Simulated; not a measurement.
# Ni3O: a trial structure relaxed, part 2 of 4

Where does Ni3O go from the start given, A15 type (Pm-3n, No. 223)?

DFT r2SCAN, scalar-relativistic, plane waves, PAW. Earlier steps stand in the parts before.

### Step 3. Coarse relaxation

The input, input.yaml:

```yaml
crystal:
  lattice:
    - [4.2381885031, 0.0, 0.0]
    - [0.0, 4.2381885031, 0.0]
    - [0.0, 0.0, 4.2381885031]
  atoms:
    - { symbol: Ni, position: [0.0, 0.5, 0.25], spin: 1.05 }
    - { symbol: Ni, position: [0.0, 0.5, 0.75], spin: 1.05 }
    - { symbol: Ni, position: [0.25, 0.0, 0.5], spin: 1.05 }
    - { symbol: Ni, position: [0.75, 0.0, 0.5], spin: 1.05 }
    - { symbol: Ni, position: [0.5, 0.75, 0.0], spin: 1.05 }
    - { symbol: Ni, position: [0.5, 0.25, 0.0], spin: 1.05 }
    - { symbol: O, position: [0.0, 0.0, 0.0], spin: 0.31 }
    - { symbol: O, position: [0.5, 0.5, 0.5], spin: 0.31 }
basis:
  ecutwfc: 500
kpoints:
  mp_grid: { grid: [4, 4, 4] }
hamiltonian:
  xc: r2scan
scf:
  occupations: { method: gaussian, width: 0.1 }
  lower_state_search: "off"
output:
  forces: true
  stress: true
  eigenvalues: true
  populations: true
magnetization:
  spin_polarized: true
relax:
  adjacent_minimum: "off"
  f_tol: 0.04
  max_steps: 70
  cell: { stress_tol: 0.4 }
```

Command:

```bash
$ dft run input.yaml --threads 1 --pin off --max-ram 2560MiB --backend cpu --events-out ev --progress --plain --runs-dir out
```

Standard output:

```text
Warning: RAYON_NUM_THREADS=1 ignored (pool sized by the plan → 1); use --threads N
Engine: dft, x86_64-unknown-linux-gnu
Pseudopotentials: kind: paw
Pseudopotential: Ni, paw, valence charge 18, recommended cutoff 500 eV (meta_gga), Ni.paw
Pseudopotential: O, paw, valence charge 6, recommended cutoff 500 eV (meta_gga), O.paw
Functional definition: r2SCAN
  parameter k0 = 0.174
  parameter k1 = 0.065
  parameter a1 = 4.9479
  exchange = r2scan_x(k0 = k0, k1 = k1, a1 = a1)
  correlation = r2scan_c
Crystal: 8 atoms, lattice volume = 76.127 Å³
Basis set: ecut = 500 eV, 1935 PW (Γ), exchange–correlation on 128×128×128 points (64 copies of the dense FFT grid, shifted against one another)
Bands: 77, of which v1, the nominal top of the filled ones, is band 60 counted from 1 (59 counted from 0)
Symmetry: 48 space group operations
Space group: Pm-3n (ITA 223), of the structure as read, at distance tolerance 4.2e-5 Å
Magnetic group: BNS 223.104 (UNI 1606), of the structure as read, at distance tolerance 4.2e-5 Å
k-points: 10 of 64
Non-local potential: Ni, projectors of the file, l = 0: 3, l = 1: 2, l = 2: 3, l = 3: 1
Non-local potential: O, projectors of the file, l = 0: 2, l = 1: 2, l = 2: 1
PAW form: soft (Blöchl's): semilocal exchange-correlation on the pseudo side does not see the compensation charge
PAW frozen core: Ni, regenerated for the run's functional (the file was generated under x = pbe(κ = 0.804, μ = 0.2195149727645171), c = pbe(β = 0.06672455060314922))
PAW frozen core: O, regenerated for the run's functional (the file was generated under x = pbe(κ = 0.804, μ = 0.2195149727645171), c = pbe(β = 0.06672455060314922))
PAW one-centre angular grid: Ni, 590 points (default); XC on 160 Gauss nodes
PAW one-centre angular grid: O, 302 points (default); XC on 160 Gauss nodes
Initial density: superposition of atomic densities (chi_scale 0.1, normalization cell, long waves kept (reshape's long-wave potential 0.00 eV rms))
Starting moments: Σ|m| = 6.92 μB on 8 of 8 sites
Initial wavefunctions: pseudopotential atomic-orbital guess
Functional: x = r2scan, c = r2scan; τ floored in thin density (d = 2e-4 eV/Å³)
SCF iter   1: F=-36043.549790 eV  HF=-36220.487918 eV  |F-HF|=1.77e2  |Δ(HF+E_count)|=         —  Δρ=3.39e-1 (↑1.94e-1 ↓3.39e-1)  dr2=1.96e2  dr2_τ=1.40e0  dr2_m=8.56e0  M=1.108 μB ∫|m|=1.318 μB  β_m=0.30  ethr=3.10e-3  ⟨swp⟩=5.3  Hψ=5272  notcnv=0  defer=7
preconditioner: auto → Kerker (q_TF=auto, 2.943 Å⁻¹)  [metal: Δε(μ)=0.087 eV  Ē_g=12.195 eV  σ=0.100 eV  W_gap=0.46  n_scr=26 (ndim 8)  ℏωp=36.1 eV  f_vac=0.000  D(μ)=2.44/eV (n_scr^D=18)]
spin=Collinear: Kerker preconditioning applied to the charge; magnetization (m = ρ↑ − ρ↓) channel mixes plain (no charge-response kernel on spin).
SCF iter   2: F=-36196.632863 eV  HF=-36199.014869 eV  |F-HF|=2.38e0  |Δ(HF+E_count)|=    2.15e1  Δρ=6.77e-2 (↑3.24e-2 ↓6.77e-2)  dr2=1.97e0  dr2_τ=9.66e-1  dr2_m=6.72e-1  M=5.696 μB ∫|m|=5.789 μB  β_m=0.30  ethr=3.10e-3  ⟨swp⟩=4.5  Hψ=3590  notcnv=0  defer=180  κ⁻¹=1.0e0(r=1)
SCF iter   3: F=-36197.551534 eV  HF=-36198.808717 eV  |F-HF|=1.26e0  |Δ(HF+E_count)|=   2.06e-1  Δρ=3.11e-2 (↑3.11e-2 ↓2.24e-2)  dr2=2.34e0  dr2_τ=6.49e-3  dr2_m=9.39e-2  M=5.059 μB ∫|m|=5.333 μB  β_m=1.00  ethr=1.64e-3  ⟨swp⟩=3.0  Hψ=2875  notcnv=0  defer=175  κ⁻¹=3.7e-3(r=2)
SCF iter   4: F=-36198.360690 eV  HF=-36198.584100 eV  |F-HF|=2.23e-1  |Δ(HF+E_count)|=   2.25e-1  Δρ=2.21e-2 (↑2.21e-2 ↓1.61e-2)  dr2=9.67e-1  dr2_τ=8.00e-3  dr2_m=5.35e-2  M=5.205 μB ∫|m|=5.700 μB  β_m=1.00  ethr=1.64e-3  ⟨swp⟩=2.1  Hψ=1908  notcnv=0  defer=175  κ⁻¹=1.6e-4(r=3)
SCF iter   5: F=-36198.578721 eV  HF=-36198.670099 eV  |F-HF|=9.14e-2  |Δ(HF+E_count)|=   8.60e-2  Δρ=3.13e-2 (↑1.09e-2 ↓3.13e-2)  dr2=5.64e-1  dr2_τ=9.79e-3  dr2_m=2.32e-1  M=5.889 μB ∫|m|=6.387 μB  β_m=0.30  ethr=8.06e-4  ⟨swp⟩=3.0  Hψ=2524  notcnv=0  defer=175  κ⁻¹=5.4e-6(r=4)
SCF iter   6: F=-36198.724190 eV  HF=-36198.738365 eV  |F-HF|=1.42e-2  |Δ(HF+E_count)|=   6.83e-2  Δρ=2.47e-2 (↑6.14e-3 ↓2.47e-2)  dr2=2.73e-1  dr2_τ=1.94e-3  dr2_m=1.32e-1  M=5.915 μB ∫|m|=6.465 μB  β_m=1.00  ethr=4.70e-4  ⟨swp⟩=2.3  Hψ=1951  notcnv=0  defer=175  κ⁻¹=3.7e-6(r=5)
SCF iter   7: F=-36198.814582 eV  HF=-36198.618640 eV  |F-HF|=1.96e-1  |Δ(HF+E_count)|=   1.20e-1  Δρ=4.03e-3 (↑2.92e-3 ↓4.03e-3)  dr2=2.07e-2  dr2_τ=1.20e-3  dr2_m=2.61e-3  M=5.860 μB ∫|m|=6.444 μB  β_m=0.30  ethr=2.27e-4  ⟨swp⟩=2.1  Hψ=1868  notcnv=0  defer=175  κ⁻¹=2.3e-6(r=6)
SCF iter   8: F=-36198.829909 eV  HF=-36198.721230 eV  |F-HF|=1.09e-1  |Δ(HF+E_count)|=   1.03e-1  Δρ=2.12e-3 (↑2.12e-3 ↓1.96e-3)  dr2=1.72e-3  dr2_τ=1.91e-4  dr2_m=1.63e-3  M=5.917 μB ∫|m|=6.520 μB  β_m=1.00  ethr=1.73e-5  ⟨swp⟩=2.1  Hψ=2903  notcnv=0  defer=175  κ⁻¹=1.7e-7(r=7)
SCF iter   9: F=-36198.830516 eV  HF=-36198.770227 eV  |F-HF|=6.03e-2  |Δ(HF+E_count)|=   4.90e-2  Δρ=2.16e-3 (↑2.07e-3 ↓2.16e-3)  dr2=7.90e-3  dr2_τ=1.04e-4  dr2_m=4.39e-4  M=5.921 μB ∫|m|=6.557 μB  β_m=1.00  ethr=1.44e-6  ⟨swp⟩=2.1  Hψ=2658  notcnv=0  defer=175  κ⁻¹=1.7e-7(r=8)
SCF iter  10: F=-36198.835511 eV  HF=-36198.802399 eV  |F-HF|=3.31e-2  |Δ(HF+E_count)|=   3.22e-2  Δρ=1.76e-3 (↑1.76e-3 ↓8.17e-4)  dr2=2.15e-3  dr2_τ=2.07e-5  dr2_m=5.15e-4  M=5.937 μB ∫|m|=6.596 μB  β_m=1.00  ethr=1.44e-6  ⟨swp⟩=2.0  Hψ=2716  notcnv=0  defer=175  κ⁻¹=1.3e-7(r=8)
SCF iter  11: F=-36198.837530 eV  HF=-36198.816152 eV  |F-HF|=2.14e-2  |Δ(HF+E_count)|=   1.38e-2  Δρ=8.41e-4 (↑8.41e-4 ↓7.05e-4)  dr2=2.99e-4  dr2_τ=2.96e-6  dr2_m=3.24e-4  M=5.948 μB ∫|m|=6.627 μB  β_m=1.00  ethr=1.44e-6  ⟨swp⟩=2.0  Hψ=2040  notcnv=0  defer=175  κ⁻¹=8.0e-7(r=8)
SCF iter  12: F=-36198.838162 eV  HF=-36198.824622 eV  |F-HF|=1.35e-2  |Δ(HF+E_count)|=   8.47e-3  Δρ=1.10e-3 (↑3.21e-4 ↓1.10e-3)  dr2=7.37e-4  dr2_τ=1.57e-5  dr2_m=2.50e-4  M=5.955 μB ∫|m|=6.650 μB  β_m=1.20  ethr=2.49e-7  ⟨swp⟩=2.0  Hψ=2652  notcnv=0  defer=175
Mixer restart at iter 12: flushing history
spin-set hold released at iteration 12 (site moments contracting): the magnetisation degrees of freedom join the quasi-Newton model from the next iteration; the mixer history was flushed
SCF iter  13: F=-36198.838919 eV  HF=-36198.829424 eV  |F-HF|=9.50e-3  |Δ(HF+E_count)|=   4.80e-3  Δρ=4.54e-4 (↑1.90e-4 ↓4.54e-4)  dr2=1.87e-4  dr2_τ=1.99e-6  dr2_m=2.37e-5  M=5.956 μB ∫|m|=6.663 μB  β_m=1.20  ethr=2.49e-7  ⟨swp⟩=2.0  Hψ=2598  notcnv=0  defer=175  κ⁻¹=1.0e0(r=1)
SCF iter  14: F=-36198.839417 eV  HF=-36198.835722 eV  |F-HF|=3.70e-3  |Δ(HF+E_count)|=   6.30e-3  Δρ=4.47e-4 (↑1.44e-4 ↓4.47e-4)  dr2=8.79e-5  dr2_τ=5.53e-7  dr2_m=2.80e-5  M=5.958 μB ∫|m|=6.680 μB  β_m=1.20  ethr=1.56e-7  ⟨swp⟩=2.0  Hψ=2649  notcnv=0  defer=175  κ⁻¹=7.9e-2(r=2)
SCF iter  15: F=-36198.839608 eV  HF=-36198.837798 eV  |F-HF|=1.81e-3  |Δ(HF+E_count)|=   2.08e-3  Δρ=3.77e-4 (↑1.77e-4 ↓3.77e-4)  dr2=6.37e-5  dr2_τ=5.21e-7  dr2_m=1.15e-5  M=5.959 μB ∫|m|=6.689 μB  β_m=1.20  ethr=7.32e-8  ⟨swp⟩=2.4  Hψ=2572  notcnv=0  defer=175  κ⁻¹=6.2e-3(r=3)
SCF iter  16: F=-36198.839851 eV  HF=-36198.839660 eV  |F-HF|=1.91e-4  |Δ(HF+E_count)|=   1.86e-3  Δρ=3.24e-4 (↑2.09e-4 ↓3.24e-4)  dr2=3.38e-5  dr2_τ=4.53e-7  dr2_m=2.61e-6  M=5.961 μB ∫|m|=6.703 μB  β_m=1.20  ethr=5.31e-8  ⟨swp⟩=2.4  Hψ=2622  notcnv=0  defer=175  κ⁻¹=1.8e-3(r=4)
SCF iter  17: F=-36198.839888 eV  HF=-36198.839589 eV  |F-HF|=2.99e-4  |Δ(HF+E_count)|=   7.11e-5  Δρ=2.85e-4 (↑1.75e-4 ↓2.85e-4)  dr2=2.43e-5  dr2_τ=2.65e-7  dr2_m=2.80e-6  M=5.961 μB ∫|m|=6.700 μB  β_m=1.20  ethr=2.81e-8  ⟨swp⟩=2.0  Hψ=2475  notcnv=0  defer=175  κ⁻¹=7.1e-4(r=5)
SCF iter  18: F=-36198.839989 eV  HF=-36198.839223 eV  |F-HF|=7.66e-4  |Δ(HF+E_count)|=   3.66e-4  Δρ=2.43e-4 (↑1.21e-4 ↓2.43e-4)  dr2=1.69e-5  dr2_τ=1.99e-7  dr2_m=5.12e-6  M=5.960 μB ∫|m|=6.691 μB  β_m=1.20  ethr=2.03e-8  ⟨swp⟩=2.0  Hψ=2584  notcnv=0  defer=175  κ⁻¹=3.4e-4(r=6)
SCF iter  19: F=-36198.840047 eV  HF=-36198.839429 eV  |F-HF|=6.19e-4  |Δ(HF+E_count)|=   2.06e-4  Δρ=2.35e-4 (↑1.20e-4 ↓2.35e-4)  dr2=1.61e-5  dr2_τ=1.81e-7  dr2_m=4.25e-6  M=5.960 μB ∫|m|=6.692 μB  β_m=1.20  ethr=1.41e-8  ⟨swp⟩=2.0  Hψ=2414  notcnv=0  defer=175  κ⁻¹=7.0e-5(r=7)
SCF iter  20: F=-36198.840099 eV  HF=-36198.839623 eV  |F-HF|=4.76e-4  |Δ(HF+E_count)|=   1.94e-4  Δρ=2.28e-4 (↑1.18e-4 ↓2.28e-4)  dr2=1.54e-5  dr2_τ=1.59e-7  dr2_m=3.52e-6  M=5.960 μB ∫|m|=6.693 μB  β_m=1.20  ethr=1.34e-8  ⟨swp⟩=2.0  Hψ=2454  notcnv=0  defer=175  κ⁻¹=2.2e-5(r=8)
SCF iter  21: F=-36198.840455 eV  HF=-36198.840392 eV  |F-HF|=6.30e-5  |Δ(HF+E_count)|=   7.69e-4  Δρ=1.98e-4 (↑1.10e-4 ↓1.98e-4)  dr2=1.26e-5  dr2_τ=1.67e-7  dr2_m=2.04e-6  M=5.961 μB ∫|m|=6.696 μB  β_m=1.20  ethr=1.28e-8  ⟨swp⟩=3.0  Hψ=3723  notcnv=0  defer=175  κ⁻¹=4.7e-5(r=8)
SCF iter  22: F=-36198.840546 eV  HF=-36198.840478 eV  |F-HF|=6.78e-5  |Δ(HF+E_count)|=   8.54e-5  Δρ=2.22e-4 (↑1.20e-4 ↓2.22e-4)  dr2=1.36e-5  dr2_τ=1.38e-7  dr2_m=3.35e-6  M=5.961 μB ∫|m|=6.700 μB  β_m=1.20  ethr=1.05e-8  ⟨swp⟩=2.9  Hψ=3145  notcnv=0  defer=175  κ⁻¹=7.2e-5(r=8)
SCF iter  23: F=-36198.840434 eV  HF=-36198.840299 eV  |F-HF|=1.35e-4  |Δ(HF+E_count)|=   1.78e-4  Δρ=3.12e-4 (↑1.11e-4 ↓3.12e-4)  dr2=1.93e-5  dr2_τ=1.74e-7  dr2_m=1.35e-5  M=5.962 μB ∫|m|=6.704 μB  β_m=1.20  ethr=1.05e-8  ⟨swp⟩=2.6  Hψ=2724  notcnv=0  defer=175  κ⁻¹=8.2e-5(r=8)
SCF iter  24: F=-36198.840387 eV  HF=-36198.840285 eV  |F-HF|=1.02e-4  |Δ(HF+E_count)|=   1.43e-5  Δρ=3.21e-4 (↑1.09e-4 ↓3.21e-4)  dr2=2.02e-5  dr2_τ=1.81e-7  dr2_m=1.42e-5  M=5.961 μB ∫|m|=6.704 μB  β_m=1.20  ethr=1.05e-8  ⟨swp⟩=2.0  Hψ=2564  notcnv=0  defer=175  κ⁻¹=1.3e-4(r=8)
SCF iter  25: F=-36198.840872 eV  HF=-36198.840586 eV  |F-HF|=2.86e-4  |Δ(HF+E_count)|=   3.01e-4  Δρ=2.57e-4 (↑1.01e-4 ↓2.57e-4)  dr2=1.22e-5  dr2_τ=2.33e-7  dr2_m=1.56e-5  M=5.961 μB ∫|m|=6.684 μB  β_m=1.20  ethr=1.05e-8  ⟨swp⟩=3.4  Hψ=3868  notcnv=0  defer=175  κ⁻¹=6.7e-6(r=8)
SCF iter  26: F=-36198.840937 eV  HF=-36198.840928 eV  |F-HF|=8.50e-6  |Δ(HF+E_count)|=   3.42e-4  Δρ=1.43e-4 (↑5.11e-5 ↓1.43e-4)  dr2=5.32e-6  dr2_τ=4.14e-8  dr2_m=2.78e-6  M=5.962 μB ∫|m|=6.691 μB  β_m=1.20  ethr=1.02e-8  ⟨swp⟩=2.8  Hψ=3147  notcnv=0  defer=175  κ⁻¹=6.6e-6(r=8)
SCF iter  27: F=-36198.841012 eV  HF=-36198.840961 eV  |F-HF|=5.10e-5  |Δ(HF+E_count)|=   3.30e-5  Δρ=1.66e-4 (↑2.95e-5 ↓1.66e-4)  dr2=4.22e-6  dr2_τ=4.60e-8  dr2_m=4.90e-6  M=5.962 μB ∫|m|=6.684 μB  β_m=1.20  ethr=4.43e-9  ⟨swp⟩=3.0  Hψ=3801  notcnv=0  defer=175  κ⁻¹=8.1e-6(r=8)
SCF iter  28: F=-36198.841027 eV  HF=-36198.840999 eV  |F-HF|=2.85e-5  |Δ(HF+E_count)|=   3.77e-5  Δρ=2.07e-4 (↑2.87e-5 ↓2.07e-4)  dr2=6.81e-6  dr2_τ=6.26e-8  dr2_m=7.41e-6  M=5.962 μB ∫|m|=6.683 μB  β_m=1.20  ethr=3.52e-9  ⟨swp⟩=3.0  Hψ=3380  notcnv=0  defer=175  κ⁻¹=3.1e-5(r=8)
SCF iter  29: F=-36198.841026 eV  HF=-36198.841000 eV  |F-HF|=2.60e-5  |Δ(HF+E_count)|=   1.24e-6  Δρ=2.68e-4 (↑3.50e-5 ↓2.68e-4)  dr2=1.10e-5  dr2_τ=1.06e-7  dr2_m=1.21e-5  M=5.962 μB ∫|m|=6.684 μB  β_m=1.20  ethr=3.52e-9  ⟨swp⟩=2.4  Hψ=2174  notcnv=0  defer=175  κ⁻¹=2.9e-5(r=8)
SCF iter  30: F=-36198.841032 eV  HF=-36198.841033 eV  |F-HF|=1.59e-6  |Δ(HF+E_count)|=   3.31e-5  Δρ=2.42e-4 (↑2.41e-5 ↓2.42e-4)  dr2=9.61e-6  dr2_τ=7.82e-8  dr2_m=1.01e-5  M=5.962 μB ∫|m|=6.684 μB  β_m=1.20  ethr=3.52e-9  ⟨swp⟩=3.0  Hψ=3167  notcnv=0  defer=175  κ⁻¹=9.9e-5(r=8)
SCF iter  31: F=-36198.841033 eV  HF=-36198.841029 eV  |F-HF|=4.11e-6  |Δ(HF+E_count)|=   3.93e-6  Δρ=9.84e-5 (↑2.15e-5 ↓9.84e-5)  dr2=1.62e-6  dr2_τ=1.42e-8  dr2_m=1.90e-6  M=5.962 μB ∫|m|=6.684 μB  β_m=1.20  ethr=3.52e-9  ⟨swp⟩=1.8  Hψ=2153  notcnv=0  defer=175  κ⁻¹=5.8e-5(r=8)
SCF iter  32: F=-36198.841034 eV  HF=-36198.841034 eV  |F-HF|=2.57e-7  |Δ(HF+E_count)|=   4.92e-6  Δρ=9.15e-6 (↑6.12e-6 ↓9.15e-6)  dr2=3.99e-8  dr2_τ=9.81e-10  dr2_m=4.55e-9  M=5.962 μB ∫|m|=6.684 μB  β_m=1.20  ethr=8.33e-11  ⟨swp⟩=10.2  Hψ=9810  notcnv=0  κ⁻¹=6.3e-5(r=8)
iter 33 did not close the SCF: its close was put off for a magnetic moment that had not settled (scf_convergence_deferred on its scf_iter line)
SCF iter  33: F=-36198.841034 eV  HF=-36198.841034 eV  |F-HF|=1.30e-8  |Δ(HF+E_count)|=   2.73e-7  Δρ=2.04e-5 (↑3.28e-6 ↓2.04e-5)  dr2=6.39e-8  dr2_τ=1.06e-9  dr2_m=7.11e-8  M=5.962 μB ∫|m|=6.684 μB  β_m=1.20  ethr=3.32e-11  ⟨swp⟩=4.2  Hψ=5096  notcnv=0  κ⁻¹=4.9e-5(r=8)
SCF iter  34: F=-36198.841034 eV  HF=-36198.841034 eV  |F-HF|=1.01e-7  |Δ(HF+E_count)|=   8.98e-8  Δρ=2.07e-6 (↑1.58e-6 ↓2.07e-6)  dr2=2.79e-9  dr2_τ=8.94e-11  dr2_m=4.89e-10  M=5.962 μB ∫|m|=6.684 μB  ethr=3.32e-11  ⟨swp⟩=2.6  Hψ=5638  notcnv=0
SCF 1 converged in 34 iterations: F = -36198.841034 eV  dr2 = 2.79e-9
relax step   1: F+E_penalty+E_count = -36198.84103445 eV  Δ(F+E_penalty+E_count) = +0.000e0 eV  max|allowed force component| = 1.495e-16 eV/Å  Δτ_max = 0.0000 Å  P = +17.965 GPa  Ω = 76.127 Å³  (34 SCF iters, dr2 threshold 1.00e-7 eV, accepted)
[... 27 lines left out ...]
relax step   2: F+E_penalty+E_count = -36199.11186800 eV  Δ(F+E_penalty+E_count) = -2.708e-1 eV  max|allowed force component| = 1.064e-16 eV/Å  Δτ_max = 0.0000 Å  P = +8.189 GPa  Ω = 79.549 Å³  energy of the carried Pulay correction = -5.343e-3 eV  (18 SCF iters, dr2 threshold 8.00e-7 eV, accepted)
[... 33 lines left out ...]
relax step   4: F+E_penalty+E_count = -36199.19223959 eV  Δ(F+E_penalty+E_count) = -3.670e-4 eV  max|allowed force component| = 1.720e-16 eV/Å  Δτ_max = 0.0000 Å  P = +0.009 GPa  Ω = 83.025 Å³  energy of the carried Pulay correction = -1.054e-2 eV  (8 SCF iters, dr2 threshold 8.00e-7 eV, accepted)
[... 15 lines left out ...]
relax step   5: F+E_penalty+E_count = -36199.20484013 eV  Δ(F+E_penalty+E_count) = -1.260e-2 eV  max|allowed force component| = 8.768e-17 eV/Å  Δτ_max = 0.0000 Å  P = +0.124 GPa  Ω = 83.025 Å³  stress off target by 1.24e-1 GPa  SCF on the basis re-selected at this cell (its energy is not comparable with the rows above)  (10 SCF iters)
[... 1 line left out ...]
SCF converged after 10 iterations
Stability not checked: this state was not tested for a lower state beside it, because the mixer in use, unlike msr1, does not test its closes by its own steps (another_mixer; see scf.mixing.algorithm and scf.lower_state_search)
Magnetization: 5.9688 μB (62.9844 up, 57.0156 down)
Absolute magnetization: 6.7373 μB (∫|ρ↑−ρ↓|, with the PAW one-centre terms)
Spin contamination: 0.0847 ħ² per cell (⟨S²⟩ above its minimum at these occupations)
Per-site moments (μB) at R_I (Å): [(0.9534948977442125, 0.8997672847024646), (0.9534948977442131, 0.8997672847024646), (0.9534948977442126, 0.8997672847024646), (0.9534948977442121, 0.8997672847024646), (0.9534948977442119, 0.8997672847024646), (0.9534948977442118, 0.8997672847024646), (0.2863632822356104, 1.005970406262559), (0.28636328223560953, 1.0059704062625592)]
Free energy (F): -36199.204840 eV
Harris-Foulkes:  -36199.204840 eV  (|F-HF|=9.87e-9)
Internal energy: -36199.166120 eV  (E = F + TS)
E sigma→0 (E₀):  -36199.185480 eV
Entropy (-TS):   -0.038720 eV (-4.840 meV/atom)
Fermi energy:    15.644404 eV
--- Per-component energies (eV) ---
  E_band       = -2034.729273
  E_kinetic    = 2038.152281
  E_local      = -22724.176534  (includes V_loc(G=0)·N_el)
  E_nonlocal   = 3985.153162
  E_hartree    = 9498.597220
  E_xc         = -608.956169
  E_vxc        = -895.356373  (∫ρ·V_xc dr)
  E_paw        = -10218.545392  (= ΣΔE_a)
  E_vpaw       = -3498.784841  (= ΣTr[D̂ρ^β])
  E_aug_tail   = 0.003710  (compensation charges beyond the density's cutoff)
  E_vtau       = 63.086330  (kinetic-family band-sum trace: ∫τ·v_τ [+ j·A + Jᵃ·Aᵃ] dr)
  E_ewald      = -18167.530105
  E_core_change = -1.864293  (= ΣΔE_core)
  E_smearing   = -0.038720  (= −TS)
  E_closure    = -0.000000  (closes the sum)
  Σ components = -36199.204840   (vs F -36199.204840, Δ=0.00e0)
--- Forces (eV/Å), atoms counted from 1 ---
  atom   1  Ni     0.00000000    -0.00000000     0.00000000
  atom   2  Ni    -0.00000000     0.00000000     0.00000000
  atom   3  Ni     0.00000000     0.00000000    -0.00000000
  atom   4  Ni    -0.00000000    -0.00000000     0.00000000
  atom   5  Ni    -0.00000000    -0.00000000    -0.00000000
  atom   6  Ni     0.00000000    -0.00000000     0.00000000
  atom   7  O      0.00000000     0.00000000     0.00000000
  atom   8  O     -0.00000000     0.00000000     0.00000000
  max |Σ_I F_I| component: 5.32e-17 eV/Å
--- Stress (GPa, compression-positive) ---
        0.123902      -0.000000       0.000000
       -0.000000       0.123902      -0.000000
        0.000000      -0.000000       0.123902
  P = ⅓ Tr σ = 0.1239 GPa (1.239 kbar)
--- Band table (eV; the first three rows and the last of 20) ---
[... 4 lines left out ...]
--- Relaxed structure (4 steps of the walk, 4 accepted, 1 SCFs on fresh bases) ---
  F+E_penalty+E_count = -36199.20484013 eV   max|allowed force component| = 8.768e-17 eV/Å   (the final SCF, on the basis selected at the relaxed cell)
  cell:  # Å, volume = 83.0250 Å³
    - [4.362508047042254, -2.407412430484044e-34, -9.629649721936181e-35]
    - [-1.1234591342258872e-34, 4.362508047042254, -1.925929944387236e-34]
    - [3.209883240645393e-35, -1.925929944387236e-34, 4.362508047042254]
  atoms:
    - { symbol: Ni, position: [-2.889697756673418e-35, 0.5, 0.25] }
    - { symbol: Ni, position: [-1.7536404865811808e-35, 0.5, 0.7500000000000001] }
    - { symbol: Ni, position: [0.25, 2.2898654350296645e-35, 0.5] }
    - { symbol: Ni, position: [0.7500000000000001, -4.6921532040788744e-35, 0.5] }
    - { symbol: Ni, position: [0.5, 0.7500000000000001, -2.1448997937938246e-37] }
    - { symbol: Ni, position: [0.5, 0.25, 7.913940618481115e-37] }
    - { symbol: O, position: [-7.91394061848108e-37, 3.7276879174901524e-36, 7.322244123641372e-37] }
    - { symbol: O, position: [0.5, 0.5, 0.5] }
--- Löwdin populations: 8 sites ---
  site symbol       q [e]    m [muB]
     0     Ni     17.5459     0.9248
     1     Ni     17.5459     0.9248
     2     Ni     17.5459     0.9248
     3     Ni     17.5459     0.9248
     4     Ni     17.5459     0.9248
     5     Ni     17.5459     0.9248
     6      O      6.8905     0.3100
     7      O      6.8905     0.3100
  spilling = 0.007861 (of n_electrons = 120.000000)
```

Run time: 77 s. Hardware: 1 thread of Intel Xeon 6975P-C (Granite Rapids), shared host; peak memory 0.66 GiB.

Relaxation path:

```
step  E - E(step 1) (eV/cell)  largest force component (eV/Å)  pressure (GPa)  volume (Å³)
   1                   0.0000                          0.0000           17.97        76.13
   2                  -0.2708                          0.0000            8.19        79.55
   3                  -0.3508                          0.0000            0.78        82.66
   4                  -0.3512                          0.0000            0.01        83.02
   5                  -0.3638                          0.0000            0.12        83.02
```

Step 1 is the start. Step 5 repeats the geometry before it on a plane-wave basis chosen anew for that cell, so its energy need not be comparable with the rows above.

|  | before | after | change |
| --- | --- | --- | --- |
| a (Å) | 4.238 | 4.363 | +2.9 % |
| b (Å) | 4.238 | 4.363 | +2.9 % |
| c (Å) | 4.238 | 4.363 | +2.9 % |
| volume (Å³/atom) | 9.52 | 10.38 | +9.1 % |
| shortest distance (Å) | 2.119 | 2.181 | +2.9 % |
| space group (0.01 Å) | Pm-3n | Pm-3n | same |

Forces and stress were held to the start's 48 operations: a distortion of lower symmetry was not tested.

By site:

| atom | moment in the atom's sphere (μB) | Löwdin electrons |
| --- | --- | --- |
| Ni1 | 0.95 | 17.55 |
| Ni2 | 0.95 | 17.55 |
| Ni3 | 0.95 | 17.55 |
| Ni4 | 0.95 | 17.55 |
| Ni5 | 0.95 | 17.55 |
| Ni6 | 0.95 | 17.55 |
| O7 | 0.29 | 6.89 |
| O8 | 0.29 | 6.89 |

The Löwdin counts miss 0.94 of the 120 electrons, which the atomic orbitals do not span, so they are no charges.

(Continued in part 3 of 4.)
